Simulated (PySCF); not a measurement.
# Dy(Cp)(COT): forces at shaken geometries

How stiff is Dy(Cp)(COT)? Its atoms are displaced at random by several amounts. It is a constructed species; whether it can be made isn't addressed.

Program: PySCF 2.14.0. Level of theory: r2SCAN, Dy lcecp-1-SVP with ECP55, C def2-SVP, H def2-SVP; scalar-relativistic core potentials, no spin–orbit coupling. These are calculated values, not measurements.

3 further runs of the same task are left out: 2 for a known fault of the program, 1 that didn't finish. Runs told in other sessions of the task aren't counted.

### Step 1. The system as given

27 atoms, charge 0, spin multiplicity 1.

Bond lengths: Dy1–C2 2.673 Å, Dy1–C3 2.672 Å, Dy1–C4 2.672 Å, Dy1–C5 2.672 Å, Dy1–C6 2.672 Å, Dy1–C12 2.563 Å, Dy1–C13 2.563 Å, Dy1–C14 2.563 Å, Dy1–C15 2.562 Å, Dy1–C16 2.562 Å, Dy1–C17 2.562 Å, Dy1–C18 2.563 Å, Dy1–C19 2.563 Å, C2–C3 1.422 Å, C2–C6 1.422 Å, C2–H7 1.092 Å, C3–C4 1.422 Å, C3–H8 1.092 Å and more. Angles: C2–Dy1–C3 30.9°, C2–Dy1–C4 51.0°, C2–Dy1–C5 51.0°, C2–Dy1–C6 30.9°, C2–Dy1–C12 106.7°, C2–Dy1–C13 112.5°, C2–Dy1–C14 127.9°, C2–Dy1–C15 147.8°, C2–Dy1–C16 160.4°, C2–Dy1–C17 147.8°, C2–Dy1–C18 127.9°, C2–Dy1–C19 112.5°, C3–Dy1–C4 30.9°, C3–Dy1–C5 51.0°, C3–Dy1–C6 51.0°, C3–Dy1–C12 120.9°, C3–Dy1–C13 139.8°, C3–Dy1–C14 157.9° and more.

Coordinates:

```
Dy    0.00079    0.00000    0.02769
C     1.20932    0.00000    2.41155
C     0.37338    1.15042    2.41078
C    -0.97893    0.71099    2.40975
C    -0.97893   -0.71099    2.40975
C     0.37338   -1.15042    2.41078
H     2.30122    0.00000    2.43530
H     0.71078    2.18890    2.43423
H    -1.86228    1.35286    2.43190
H    -1.86228   -1.35286    2.43190
H     0.71078   -2.18890    2.43423
C     1.85697    0.00000   -1.73928
C     1.31319   -1.31307   -1.73912
C     0.00019   -1.85683   -1.73841
C    -1.31294   -1.31306   -1.73761
C    -1.85667    0.00000   -1.73759
C    -1.31294    1.31306   -1.73761
C     0.00019    1.85683   -1.73841
C     1.31319    1.31307   -1.73912
H     2.94850    0.00000   -1.65664
H     2.08503   -2.08485   -1.65604
H     0.00023   -2.94831   -1.65487
H    -2.08468   -2.08484   -1.65363
H    -2.94811    0.00000   -1.65325
H    -2.08468    2.08484   -1.65363
H     0.00023    2.94831   -1.65487
H     2.08503    2.08485   -1.65604
```

Formal oxidation states: Dy +3. Ligands: Cp is cyclopentadienyl, COT is cyclooctatetraene. Each metal's 9 4f electrons lie in its core potential, so multiplicities, spins and levels count the valence alone. An earlier session relaxed this geometry at r2SCAN, Dy lcecp-1-SVP with ECP55, C def2-SVP, H def2-SVP (singlet, point group Cs).

Its energy there is -539.716053 Eh.

### Step 2. Atoms moved at random, σ = 0.1 Å

Contents of run.py (the lines that set the calculation):

```python
mol = gto.M(atom='''
Dy    -0.13895    -0.08071     0.17871
C      1.27929    -0.08179     2.43436
C      0.37726     1.22208     2.30792
C     -0.96073     0.70327     2.33857
C     -0.83944    -0.62335     2.53584
C      0.27733    -1.14507     2.47592
H      2.38589     0.04071     2.36945
H      0.54803     2.15952     2.52004
H     -1.87123     1.35570     2.40537
H     -1.79734    -1.43315     2.50402
H      0.77917    -2.26707     2.55085
C      1.77028     0.15947    -1.88827
C      1.19851    -1.13163    -1.79556
C     -0.01878    -1.96828    -1.89895
C     -1.41527    -1.30421    -1.69226
C     -1.88920    -0.15651    -1.66817
C     -1.19043     1.45854    -1.69742
C     -0.15214     1.80441    -1.71052
C      1.26846     1.37909    -1.73239
H      3.05522    -0.07082    -1.80437
H      2.24213    -2.18527    -1.70873
H      0.07850    -3.08129    -1.61000
H     -2.12375    -2.20270    -1.55479
H     -2.85787     0.23746    -1.66977
H     -2.21256     2.04924    -1.72223
H      0.05055     2.98726    -1.70564
H      2.15707     2.17510    -1.66021''',
    basis={'Dy': 'lcecp-1-SVP', 'C': 'def2-SVP', 'H': 'def2-SVP'},
    ecp={'Dy': 'lcecp-1-SVP'},
    charge=0, spin=0)
mf = dft.RKS(mol, xc='R2SCAN')
mf.grids.atom_grid = (50, 194)  # f atoms: unpruned, at least (60, 302)
mf = mf.density_fit()  # fitting sets: Dy AutoAux, C def2-universal-JKFIT, H def2-universal-JKFIT
mf.conv_tol = 1e-08; mf.max_cycle = 55
mf.kernel(dm0)  # dm0: the density of the relaxed state
```

On the command line:

```sh
$ OMP_NUM_THREADS=8 python run.py
```

Log:

```text
init E= -538.899447116869
  HOMO = -0.375723291244123  LUMO = -0.27921255568195  gap/eV = 2.62619
cycle= 1 E= -539.089501117723  delta_E= -0.19  |g|= 0.698  |ddm|= 3.06
  HOMO = -0.0721138634938489  LUMO = -0.0265785437064157  gap/eV = 1.23908
cycle= 2 E= -538.411633132166  delta_E= 0.678  |g|= 1.56  |ddm|= 4.12
  HOMO = -0.137891043297843  LUMO = -0.0352682327881792  gap/eV = 2.79251
cycle= 3 E= -539.215322060876  delta_E= -0.804  |g|= 0.341  |ddm|= 3.16
  HOMO = -0.146495736093524  LUMO = -0.0637251114888027  gap/eV = 2.25230
cycle= 4 E= -539.245926238585  delta_E= -0.0306  |g|= 0.131  |ddm|= 0.801
  HOMO = -0.146054730419824  LUMO = -0.058173662184158  gap/eV = 2.39137
cycle= 5 E= -539.250045882233  delta_E= -0.00412  |g|= 0.0696  |ddm|= 0.314
  HOMO = -0.146195072781575  LUMO = -0.0585327972994539  gap/eV = 2.38541
cycle= 6 E= -539.251429562108  delta_E= -0.00138  |g|= 0.0225  |ddm|= 0.144
  HOMO = -0.146283888052935  LUMO = -0.0590442386125051  gap/eV = 2.37391
cycle= 7 E= -539.251562434611  delta_E= -0.000133  |g|= 0.00815  |ddm|= 0.0527
  HOMO = -0.146441148312984  LUMO = -0.0589817414233105  gap/eV = 2.37989
cycle= 8 E= -539.251582138249  delta_E= -1.97e-05  |g|= 0.00198  |ddm|= 0.0157
  HOMO = -0.146502122134256  LUMO = -0.0589398357148214  gap/eV = 2.38269
cycle= 9 E= -539.251583301754  delta_E= -1.16e-06  |g|= 0.00079  |ddm|= 0.00475
  HOMO = -0.146495128568397  LUMO = -0.0589481262625216  gap/eV = 2.38228
cycle= 10 E= -539.251583448905  delta_E= -1.47e-07  |g|= 0.000329  |ddm|= 0.00147
  HOMO = -0.146510118964294  LUMO = -0.0589579368856384  gap/eV = 2.38242
cycle= 11 E= -539.251583480013  delta_E= -3.11e-08  |g|= 7.96e-05  |ddm|= 0.00069
  HOMO = -0.146509481801179  LUMO = -0.0589614439201146  gap/eV = 2.38230
cycle= 12 E= -539.251583481626  delta_E= -1.61e-09  |g|= 3.34e-05  |ddm|= 0.000208
  HOMO = -0.146509822968948  LUMO = -0.0589580499718316  gap/eV = 2.38241
Extra cycle  E= -539.251583480339  delta_E= 1.29e-09  |g|= 7.26e-05  |ddm|= 0.000173
converged SCF energy = -539.251583480339
```

It took 34 s on 8 threads of Arm Neoverse V1, shared host.

It gives: E = -539.251583 Eh (+12.639 eV from the relaxed state), HOMO -3.99 eV, LUMO -1.60 eV, Mulliken charge on Dy1 +0.75 e, largest force component 31.763 eV/Å. 

```
atom       Fx       Fy  Fz (eV/Å)
 Dy1    1.407   -0.009     -3.011
  C2   -2.130    4.049     -0.885
  C3    0.208   -8.627     -0.063
  C4   -0.218    4.507      1.021
  C5  -14.704   -2.947      0.323
  C6   14.893   -5.891      0.506
  H7   -0.738   -0.791      0.168
  H8    1.710    5.564      0.670
  H9    0.670   -0.793     -0.073
 H10    2.030    2.409      0.231
 H11   -2.150    2.667     -0.215
 C12    4.645   -5.443      0.776
 C13    2.391   -6.038     -0.140
 C14   -1.331    3.055      2.034
 C15    4.671  -12.564     -0.665
 C16   -0.682   12.082      0.102
 C17  -31.763  -12.695      0.272
 C18   30.783   13.700     -0.492
 C19    0.098    4.215      0.626
 H20   -3.847    1.474     -0.313
 H21   -2.904    3.332     -0.285
 H22   -0.280    1.822     -0.621
 H23    0.446    1.292     -0.226
 H24   -2.125   -0.706      0.087
 H25    2.411   -0.660      0.145
 H26   -0.938   -1.816      0.147
 H27   -2.554   -1.187     -0.118
```

### Step 3. Atoms moved at random, σ = 0.03 Å

Contents of run.py (the lines that set the calculation):

```python
mol = gto.M(atom='''
Dy    -0.01821    -0.00944     0.02205
C      1.18762     0.02943     2.35999
C      0.36147     1.13143     2.40540
C     -0.97665     0.70200     2.45470
C     -0.99280    -0.71126     2.41185
C      0.43669    -1.19222     2.43859
H      2.29510    -0.00035     2.37186
H      0.70814     2.17131     2.42910
H     -1.90418     1.29636     2.50662
H     -1.81104    -1.39141     2.42336
H      0.71704    -2.25557     2.42768
C      1.86201     0.01128    -1.72709
C      1.31149    -1.28019    -1.75880
C     -0.00508    -1.81492    -1.79890
C     -1.34050    -1.28855    -1.75774
C     -1.81249    -0.00995    -1.78236
C     -1.32814     1.31165    -1.69298
C     -0.00010     1.85863    -1.73737
C      1.34112     1.30829    -1.75026
H      2.97835     0.04383    -1.65042
H      2.10225    -2.06388    -1.59670
H     -0.01456    -2.88650    -1.65787
H     -2.09442    -2.07910    -1.59707
H     -2.94235     0.03762    -1.66630
H     -2.08315     2.10628    -1.62456
H     -0.03897     2.87960    -1.62821
H      2.06134     2.09560    -1.72282''',
    basis={'Dy': 'lcecp-1-SVP', 'C': 'def2-SVP', 'H': 'def2-SVP'},
    ecp={'Dy': 'lcecp-1-SVP'},
    charge=0, spin=0)
mf = dft.RKS(mol, xc='R2SCAN')
mf.grids.atom_grid = (50, 194)  # f atoms: unpruned, at least (60, 302)
mf = mf.density_fit()  # fitting sets: Dy AutoAux, C def2-universal-JKFIT, H def2-universal-JKFIT
mf.conv_tol = 1e-08; mf.max_cycle = 55
mf.kernel(dm0)  # dm0: the density of the relaxed state
```

On the command line:

```sh
$ OMP_NUM_THREADS=8 python run.py
```

Log:

```text
init E= -539.686979337034
  HOMO = -0.18947707761072  LUMO = -0.0515460746717959  gap/eV = 3.75329
cycle= 1 E= -539.68646586565  delta_E= 0.000513  |g|= 0.106  |ddm|= 0.68
  HOMO = -0.182102411995025  LUMO = -0.0412609792429564  gap/eV = 3.83249
cycle= 2 E= -539.676988868261  delta_E= 0.00948  |g|= 0.209  |ddm|= 0.504
  HOMO = -0.181949134716487  LUMO = -0.0429524804881964  gap/eV = 3.78229
cycle= 3 E= -539.689404242856  delta_E= -0.0124  |g|= 0.0325  |ddm|= 0.368
  HOMO = -0.182502519433578  LUMO = -0.0435733512855041  gap/eV = 3.78046
cycle= 4 E= -539.689656447704  delta_E= -0.000252  |g|= 0.0137  |ddm|= 0.0727
  HOMO = -0.182631068329452  LUMO = -0.0434904960300972  gap/eV = 3.78621
cycle= 5 E= -539.689710607138  delta_E= -5.42e-05  |g|= 0.00291  |ddm|= 0.0252
  HOMO = -0.182556915200418  LUMO = -0.043465970351928  gap/eV = 3.78486
cycle= 6 E= -539.689713070274  delta_E= -2.46e-06  |g|= 0.000928  |ddm|= 0.00525
  HOMO = -0.182545056040287  LUMO = -0.0434623949264896  gap/eV = 3.78463
cycle= 7 E= -539.689713286655  delta_E= -2.16e-07  |g|= 0.000287  |ddm|= 0.00148
  HOMO = -0.182563910688966  LUMO = -0.0434753715362657  gap/eV = 3.78479
cycle= 8 E= -539.68971330619  delta_E= -1.95e-08  |g|= 0.00011  |ddm|= 0.00056
  HOMO = -0.182564166424675  LUMO = -0.0434766345863036  gap/eV = 3.78476
cycle= 9 E= -539.689713309253  delta_E= -3.06e-09  |g|= 4.64e-05  |ddm|= 0.000232
  HOMO = -0.182560036940088  LUMO = -0.0434714670199625  gap/eV = 3.78479
Extra cycle  E= -539.689713306177  delta_E= 3.08e-09  |g|= 0.00011  |ddm|= 0.000261
converged SCF energy = -539.689713306177
```

It took 29 s on 8 threads of Arm Neoverse V1, shared host.

It gives: E = -539.689713 Eh (+0.717 eV from the relaxed state), HOMO -4.97 eV, LUMO -1.18 eV, Mulliken charge on Dy1 +0.63 e, largest force component 3.540 eV/Å. 

| atom | Fx | Fy | Fz (eV/Å) |
| --- | --- | --- | --- |
| Dy1 | 0.134 | 0.020 | 0.027 |
| C2 | 2.223 | -2.757 | 0.585 |
| C3 | -0.348 | 1.845 | 0.024 |
| C4 | -1.251 | -0.451 | -0.255 |
| C5 | 3.155 | -0.826 | 0.342 |
| C6 | -2.853 | 1.868 | -0.793 |
| H7 | -0.437 | 0.406 | -0.047 |
| H8 | -0.089 | -0.121 | -0.015 |
| H9 | 0.473 | 0.076 | -0.052 |
| H10 | -1.062 | -0.429 | 0.119 |
| H11 | 0.262 | 0.428 | 0.016 |
| C12 | 1.438 | 0.175 | -0.173 |
| C13 | 0.465 | -1.166 | 0.287 |
| C14 | -0.270 | 0.112 | 0.456 |
| C15 | 1.616 | -2.125 | -0.105 |
| C16 | -3.540 | 2.145 | 0.570 |
| C17 | 1.322 | 0.451 | -0.592 |
| C18 | 0.308 | -3.155 | -0.014 |
| C19 | -2.399 | 0.653 | -0.024 |
| H20 | -0.761 | -0.287 | 0.004 |
| H21 | -0.753 | 0.522 | -0.288 |
| H22 | 0.108 | -0.544 | -0.057 |
| H23 | 0.165 | 0.293 | -0.260 |
| H24 | 1.080 | -0.263 | -0.150 |
| H25 | -0.036 | -0.316 | 0.038 |
| H26 | 0.232 | 2.838 | 0.201 |
| H27 | 0.818 | 0.606 | 0.156 |

### Step 4. Atoms moved at random, σ = 0.15 Å

Contents of run.py (the lines that set the calculation):

```python
mol = gto.M(atom='''
Dy    -0.06525     0.24181    -0.04401
C      1.04973    -0.06556     2.81190
C      0.36727     1.17560     2.48135
C     -0.99713     0.58572     2.30193
C     -0.87396    -0.71801     2.31759
C      0.41023    -1.04227     2.21964
H      2.23616    -0.08034     2.43529
H      0.79897     2.27058     2.29431
H     -1.94262     1.33254     2.25178
H     -1.64064    -1.17749     2.56281
H      0.61056    -2.26718     2.33971
C      1.87039    -0.02760    -1.84157
C      0.85865    -1.46635    -1.66154
C     -0.05362    -1.75803    -1.67955
C     -1.21990    -1.48329    -1.59001
C     -1.76889     0.02434    -1.96898
C     -1.23052     1.58785    -1.76727
C      0.13038     1.65175    -1.75686
C      1.30529     1.39248    -1.97548
H      2.92160     0.23841    -1.56655
H      2.04527    -2.12889    -1.52391
H     -0.04189    -3.13557    -1.59085
H     -2.37063    -2.24397    -1.79114
H     -2.95528     0.13864    -1.55340
H     -1.97333     2.01143    -1.52669
H      0.19169     3.04832    -1.52359
H      2.33745     1.89509    -1.55315''',
    basis={'Dy': 'lcecp-1-SVP', 'C': 'def2-SVP', 'H': 'def2-SVP'},
    ecp={'Dy': 'lcecp-1-SVP'},
    charge=0, spin=0)
mf = dft.RKS(mol, xc='R2SCAN')
mf.grids.atom_grid = (50, 194)  # f atoms: unpruned, at least (60, 302)
mf = mf.density_fit()  # fitting sets: Dy AutoAux, C def2-universal-JKFIT, H def2-universal-JKFIT
mf.conv_tol = 1e-08; mf.max_cycle = 55
mf.kernel(dm0)  # dm0: the density of the relaxed state
```

On the command line:

```sh
$ OMP_NUM_THREADS=8 python run.py
```

Log:

```text
init E= -537.734977195787
  HOMO = -0.599150296050562  LUMO = -0.513598675428334  gap/eV = 2.32798
cycle= 1 E= -538.031351826661  delta_E= -0.296  |g|=  1.4  |ddm|= 5.01
  HOMO = -0.00538936288138353  LUMO = -0.00130631593282137  gap/eV = 0.11111
cycle= 2 E= -535.120158634727  delta_E= 2.91  |g|= 3.29  |ddm|= 9.03
  HOMO = -0.163701730586054  LUMO = -0.0982213090621578  gap/eV = 1.78181
cycle= 3 E= -538.496444459686  delta_E= -3.38  |g|= 0.635  |ddm|= 7.82
  HOMO = -0.173979124032938  LUMO = -0.0928593123302335  gap/eV = 2.20738
cycle= 4 E= -538.55279937799  delta_E= -0.0564  |g|= 0.475  |ddm|= 1.89
  HOMO = -0.179952484853285  LUMO = -0.085642800791387  gap/eV = 2.56630
cycle= 5 E= -538.606386611189  delta_E= -0.0536  |g|= 0.251  |ddm|= 0.998
  HOMO = -0.178328965247172  LUMO = -0.0890566524003695  gap/eV = 2.42922
cycle= 6 E= -538.624685888685  delta_E= -0.0183  |g|= 0.077  |ddm|= 0.482
  HOMO = -0.180761747444121  LUMO = -0.088891457380802  gap/eV = 2.49992
cycle= 7 E= -538.626105101684  delta_E= -0.00142  |g|= 0.0401  |ddm|= 0.199
  HOMO = -0.180210064593295  LUMO = -0.0898138144913059  gap/eV = 2.45981
cycle= 8 E= -538.626543206842  delta_E= -0.000438  |g|= 0.0138  |ddm|= 0.0888
  HOMO = -0.180731924404924  LUMO = -0.089745588277431  gap/eV = 2.47586
cycle= 9 E= -538.626589764596  delta_E= -4.66e-05  |g|= 0.00658  |ddm|= 0.0323
  HOMO = -0.180809657695413  LUMO = -0.0899598281330629  gap/eV = 2.47215
cycle= 10 E= -538.626601990109  delta_E= -1.22e-05  |g|= 0.00113  |ddm|= 0.0122
  HOMO = -0.180790006569573  LUMO = -0.0899402771216469  gap/eV = 2.47215
cycle= 11 E= -538.626602366645  delta_E= -3.77e-07  |g|= 0.000372  |ddm|= 0.00252
  HOMO = -0.180793135269603  LUMO = -0.0899389608973422  gap/eV = 2.47227
cycle= 12 E= -538.62660239806  delta_E= -3.14e-08  |g|= 0.000182  |ddm|= 0.000818
  HOMO = -0.180790755878879  LUMO = -0.0899386250662104  gap/eV = 2.47221
cycle= 13 E= -538.626602407208  delta_E= -9.15e-09  |g|= 4.35e-05  |ddm|= 0.000322
  HOMO = -0.180795159913352  LUMO = -0.0899424953868984  gap/eV = 2.47223
Extra cycle  E= -538.626602405842  delta_E= 1.37e-09  |g|= 8.13e-05  |ddm|= 0.000217
converged SCF energy = -538.626602405842
```

Run time: 36 s. Hardware: 8 threads of Arm Neoverse V1, shared host.

It gives: E = -538.626602 Eh (+29.645 eV from the relaxed state), HOMO -4.92 eV, LUMO -2.45 eV, Mulliken charge on Dy1 +0.70 e, largest force component 76.756 eV/Å. 

```csv
atom,Fx,Fy,Fz (eV/Å)
Dy1,0.610,-2.203,1.550
C2,9.505,6.223,-3.555
C3,-1.059,0.100,0.259
C4,-1.251,10.024,0.332
C5,0.927,1.764,-2.992
C6,0.388,-11.022,1.432
H7,-2.104,0.306,1.994
H8,-1.109,-2.392,0.948
H9,1.771,-2.163,0.300
H10,-7.661,-5.894,1.467
H11,0.152,3.213,-0.410
C12,-3.942,1.411,0.130
C13,76.756,22.736,0.702
C14,-51.992,-29.750,-1.472
C15,-21.417,6.810,-1.643
C16,-2.283,0.948,3.840
C17,8.632,-14.774,-4.651
C18,-9.639,13.816,0.528
C19,14.391,-7.125,0.885
H20,-0.179,-2.441,-0.207
H21,-3.662,1.303,-0.310
H22,-0.533,2.409,0.012
H23,4.169,2.196,0.928
H24,2.876,-0.767,-1.567
H25,-10.291,7.720,3.296
H26,-0.123,-2.881,-0.312
H27,-2.930,0.432,-1.484
```

### Step 5. Results

| σ (Å) | energy rise (eV) | harmonic estimate −½ F·u (eV) | largest force component (eV/Å) |
| --- | --- | --- | --- |
| 0.1 | 12.639 | 13.017 | 31.76 |
| 0.03 | 0.717 | 0.713 | 3.54 |
| 0.15 | 29.645 | 33.229 | 76.76 |

Every displacement raises the energy. For a harmonic well the rise equals −½ F·u; the two differ by at most 12 % here (a move with σ = 0.15 Å), from anharmonicity, the grid and the small forces left at the relaxed point. The largest moves cost over 1 eV, far outside the harmonic range, so agreement there can come from errors that cancel between squeezed and stretched bonds. These are double-zeta-type bases without diffuse functions. Spin–orbit coupling is left out. The core potential fixes the 4f count, so no charge can pass from the ligands into that shell.
